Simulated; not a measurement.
# PdS2: the cost of one run

Program: an electronic-structure code. Level of theory: DFT PBE, scalar-relativistic, plane waves, PAW. These are calculated values, not measurements.

## Step 1: The system as given

It takes space group Pbca (No. 61, orthorhombic). Conventional cell: a = 5.460 Å, b = 5.541 Å, c = 7.531 Å, α = 90.00°, β = 90.00°, γ = 90.00°. Pd (site symmetry -1) has 4 S at 2.30 Å as nearest neighbours. Around S (site symmetry 1) lie 1 S at 2.04 Å and 2 Pd at 2.30 Å.

Structure file:

```cif
data_structure
_symmetry_space_group_name_H-M 'P 1'
_symmetry_Int_Tables_number 1
_cell_length_a 5.4600
_cell_length_b 5.5410
_cell_length_c 7.5310
_cell_angle_alpha 90.000
_cell_angle_beta 90.000
_cell_angle_gamma 90.000
_cell_volume 227.84
loop_
_atom_site_label
_atom_site_type_symbol
_atom_site_fract_x
_atom_site_fract_y
_atom_site_fract_z
_atom_site_occupancy
Pd1 Pd 0.00000 0.00000 0.00000 1
Pd2 Pd 0.50000 0.00000 0.50000 1
Pd3 Pd 0.50000 0.50000 0.00000 1
Pd4 Pd 0.00000 0.50000 0.50000 1
S1 S 0.10700 0.11200 0.42500 1
S2 S 0.39300 0.88800 0.92500 1
S3 S 0.60700 0.38800 0.57500 1
S4 S 0.89300 0.61200 0.07500 1
S5 S 0.89300 0.88800 0.57500 1
S6 S 0.60700 0.11200 0.07500 1
S7 S 0.39300 0.61200 0.42500 1
S8 S 0.10700 0.38800 0.92500 1
```

The start is a polymorph listed in a database, not an invented cell.

## Step 2: Probe: one point on a coarse mesh

input.yaml

```yaml
crystal:
  lattice:
    - [5.46000004, 0.0, 0.0]
    - [0.0, 5.54099989, 0.0]
    - [0.0, 0.0, 7.53100014]
  atoms:
    - { symbol: Pd, position: [0.0, 0.0, 0.0] }
    - { symbol: Pd, position: [0.5, 0.0, 0.5] }
    - { symbol: Pd, position: [0.5, 0.5, 0.0] }
    - { symbol: Pd, position: [0.0, 0.5, 0.5] }
    - { symbol: S, position: [0.107, 0.112, 0.42500001] }
    - { symbol: S, position: [0.393, 0.888, 0.92500001] }
    - { symbol: S, position: [0.607, 0.388, 0.57499999] }
    - { symbol: S, position: [0.893, 0.612, 0.07499999] }
    - { symbol: S, position: [0.893, 0.888, 0.57499999] }
    - { symbol: S, position: [0.607, 0.112, 0.07499999] }
    - { symbol: S, position: [0.393, 0.612, 0.42500001] }
    - { symbol: S, position: [0.107, 0.388, 0.92500001] }
basis:
  ecutwfc: 420
kpoints:
  mp_grid: { grid: [4, 4, 2] }
hamiltonian:
  xc: pbe
scf:
  occupations: { method: gaussian, width: 0.1 }
  lower_state_search: "off"
output:
  forces: true
  stress: true
  eigenvalues: true
```

Launch:

```sh
$ dft run input.yaml --threads 1 --pin off --max-ram 2560MiB --backend cpu --events-out ev --progress --plain --runs-dir out
```

**Question.** How long does this run take on 1 thread of Arm Neoverse V2, shared host, and how much memory does it need?

About 12 s, with a peak of 0.55 GiB.
